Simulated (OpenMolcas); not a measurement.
**doublet C2H6Te+ at 4 levels**

Aim: a comparison of 4 runs (UHF/STO-3G, U-revPBE/def2-SVP, UBLYP/def2-SVP, UM06-2X/def2-SVP) of doublet C2H6Te+. 

The results are computed with OpenMolcas 26.06.

## Step 1: The system as given

C2H6Te+ has 9 atoms, charge +1, and is taken as a doublet. SMILES of the parent species: `C[Te]C`. The coordinates come from a PBE0-D4/def2-TZVP relaxation. That shape belongs to the parent species and isn't relaxed for this state.

Bond lengths: C1–Te2 2.136 Å, Te2–C3 2.136 Å, C1–H4 1.088 Å, C1–H5 1.089 Å, C1–H6 1.088 Å, C3–H7 1.088 Å, C3–H8 1.089 Å, C3–H9 1.088 Å. Some angles: C1–Te2–C3 94.5°, Te2–C1–H4 109.8°, Te2–C1–H5 107.3°, Te2–C1–H6 109.8°, Te2–C3–H7 109.8°, Te2–C3–H8 107.3°, Te2–C3–H9 109.8°, H4–C1–H5 109.5°, H4–C1–H6 110.7°, H5–C1–H6 109.5°.

## Step 2: A single-point energy at UHF/STO-3G (run 1)

job.inp reads:

```
* C2H6Te Hartree-Fock

&GATEWAY
 BASLIB = $CurrDir
 BASISSET
 C.STO-3G....
 C1 -0.777200 1.019100 -0.891200 angstrom
 C3 0.782100 -1.033900 0.895200 angstrom
 End of Basis
 BASISSET
 Te.STO-3G....
 Te2 1.243600 0.371500 -0.646000 angstrom
 End of Basis
 BASISSET
 H.STO-3G....
 H4 -1.399600 0.180000 -1.196200 angstrom
 H5 -0.781500 1.778500 -1.672300 angstrom
 H6 -1.141900 1.451600 0.038500 angstrom
 H7 0.094100 -1.786500 0.514800 angstrom
 H8 1.716500 -1.510400 1.189400 angstrom
 H9 0.352600 -0.516200 1.750700 angstrom
 End of Basis

&SEWARD

&SCF
 UHF
 CHARGE = 1
 SPIN = 2
 THRESHOLDS = 1e-10 1e-07 1e-07 1e-05
 PRORBITALS = 1 2
```

The basis set STO-3G is read from a file made from the Basis Set Exchange's data (not shown).

Command:

```bash
export MOLCAS_MEM=1860
pymolcas job.inp > job.log
```

Log:

```text
--- Start Module: gateway ---
[...]
--- Stop Module: gateway /rc=_RC_ALL_IS_WELL_ ---
--- Start Module: seward ---
[...]
      Basis functions           43
--- Stop Module: seward /rc=_RC_ALL_IS_WELL_ ---
--- Start Module: scf ---
[...]
       Convergence after  17 Iterations
[...]
::    Total SCF energy                              -6625.2426493802
[...]
      Total spin, S                                     0.5071585671
[...]
      Total electronic charge=   69.000000
      Total            charge=    1.000000
[...]
      Dipole Moment (debye):
      Origin of the operator (angstrom)=    1.0031    0.2981   -0.5204
                   X= -2.1381E+00               Y= -6.5276E-01               Z=  1.1163E+00           Total=  2.4987E+00
      Center of Charge (angstrom)
[...]
--- Stop Module: scf /rc=_RC_ALL_IS_WELL_ ---
[...]
```

Run time: 1.6 s. Hardware: 1 thread of Intel Xeon 6975P-C (Granite Rapids), shared host; peak memory 0.38 GiB.

## Step 3: The energy at U-revPBE/def2-SVP (core potential) (run 2)

job.inp reads:

```
* C2H6Te Kohn-Sham DFT
>>> EXPORT MOLCAS_PRINT=2
&GATEWAY
BasLib
$CurrDir
Coord
9
angstrom
C       -0.777200       1.019100      -0.891200
Te       1.243600       0.371500      -0.646000
C        0.782100      -1.033900       0.895200
H       -1.399600       0.180000      -1.196200
H       -0.781500       1.778500      -1.672300
H       -1.141900       1.451600       0.038500
H        0.094100      -1.786500       0.514800
H        1.716500      -1.510400       1.189400
H        0.352600      -0.516200       1.750700
Basis
def2-SVP
Group
NoSym
&SEWARD
GridInput
Grid=UltraFine
End of Grid
&SCF
UHF
Charge
1
Spin
2
KSDFT
revPBE
Thresholds
1e-10 1e-07 1e-07 1e-05
PrOrbitals
1
```

The basis set def2-SVP is read from a file made from the Basis Set Exchange's data (not shown).

Command:

```bash
export MOLCAS_MEM=1860
pymolcas job.inp > job.log
```

Log:

```text
--- Start Module: gateway ---
[...]
--- Stop Module: gateway /rc=_RC_ALL_IS_WELL_ ---
--- Start Module: seward ---
[...]
      Basis functions           84
--- Stop Module: seward /rc=_RC_ALL_IS_WELL_ ---
[...]
--- Start Module: scf ---
[...]
       Convergence after  20 Iterations
[...]
::    Total KS-DFT energy                            -347.5060980071
[...]
      Total spin, S                                     0.5014493308
[...]
      Total electronic charge=   41.000000
      Total            charge=    1.000000
[...]
      Dipole Moment (debye):
      Origin of the operator (angstrom)=    1.0031    0.2981   -0.5204
                   X= -1.7928E+00               Y= -5.4722E-01               Z=  9.3600E-01           Total=  2.0952E+00
      Center of Charge (angstrom)
[...]
--- Stop Module: scf /rc=_RC_ALL_IS_WELL_ ---
[...]
```

Wall time 35 s (1 thread of Intel Xeon 6975P-C (Granite Rapids), shared host); peak memory 0.46 GiB.

Run 3 isn't shown in full; the table further down has it.

## Step 4: A single-point energy at UM06-2X/def2-SVP (core potential) (run 4)

geom.xyz reads:

```xyz
9

C     -0.777200     1.019100    -0.891200
Te     1.243600     0.371500    -0.646000
C      0.782100    -1.033900     0.895200
H     -1.399600     0.180000    -1.196200
H     -0.781500     1.778500    -1.672300
H     -1.141900     1.451600     0.038500
H      0.094100    -1.786500     0.514800
H      1.716500    -1.510400     1.189400
H      0.352600    -0.516200     1.750700
```

job.inp reads:

```
* C2H6Te Kohn-Sham DFT

&GATEWAY
 BasLib=$CurrDir
 Coord=geom.xyz
 Basis=def2-SVP
 Group=NoSym

&SEWARD
 GridInput
 Grid=UltraFine
 End of Grid

&SCF
 UHF
 Charge=1
 Spin=2
 KSDFT=M062X
 Thresholds=1e-10 1e-07 1e-07 1e-05
 PrOrbitals=1 2
```

The basis set def2-SVP is read from a file made from the Basis Set Exchange's data (not shown).

Command:

```bash
export MOLCAS_MEM=1860
pymolcas job.inp > job.log
```

Log:

```text
--- Start Module: gateway ---
[...]
--- Stop Module: gateway /rc=_RC_ALL_IS_WELL_ ---
--- Start Module: seward ---
[...]
      Basis functions           84
--- Stop Module: seward /rc=_RC_ALL_IS_WELL_ ---
[...]
--- Start Module: scf ---
[...]
       Convergence after  16 Iterations
[...]
::    Total KS-DFT energy                            -347.3502097041
[...]
      Total spin, S                                     0.5045654700
[...]
      Total electronic charge=   41.000000
      Total            charge=    1.000000
[...]
      Dipole Moment (debye):
      Origin of the operator (angstrom)=    1.0031    0.2981   -0.5204
                   X= -1.7731E+00               Y= -5.4127E-01               Z=  9.2571E-01           Total=  2.0722E+00
      Center of Charge (angstrom)
[...]
--- Stop Module: scf /rc=_RC_ALL_IS_WELL_ ---
[...]
```

Run time: 41 s. Hardware: 1 thread of Intel Xeon 6975P-C (Granite Rapids), shared host; peak memory 0.46 GiB.

## Step 5: The series

| run | level | integration grid | energy (Eh) | HOMO energy (eV) | LUMO energy (eV) | ⟨S²⟩ | wall time |
| --- | --- | --- | --- | --- | --- | --- | --- |
| 1 | UHF/STO-3G | – | -6625.242649 | -15.30 | -4.76 | 0.764 | 1.6 s |
| 2 | U-revPBE/def2-SVP (core potential) | UltraFine | -347.506098 | -12.11 | -10.73 | 0.753 | 35 s |
| 3 | UBLYP/def2-SVP (core potential) | UltraFine | -347.373285 | -11.89 | -10.83 | 0.752 | 35 s |
| 4 | UM06-2X/def2-SVP (core potential) | UltraFine | -347.350210 | -14.54 | -8.69 | 0.759 | 41 s |

## Step 6: Results

```
                                 quantity          value
                      run 4: total energy  -347.35021 Eh
run 4: HOMO energy (highest over α and β)      -14.54 eV
 run 4: LUMO energy (lowest over α and β)       -8.69 eV
                              run 4: ⟨S²⟩          0.759
```

What this shows: Totals of different functionals can't be ranked against each other. Some runs of one species differ in core potentials or relativity; totals across that change don't compare. In run 1 the basis is minimal, so the values are rough. In run 1 relativity is left out where basis or elements ask for it. All runs together took 1.9 min, the longest 41 s.
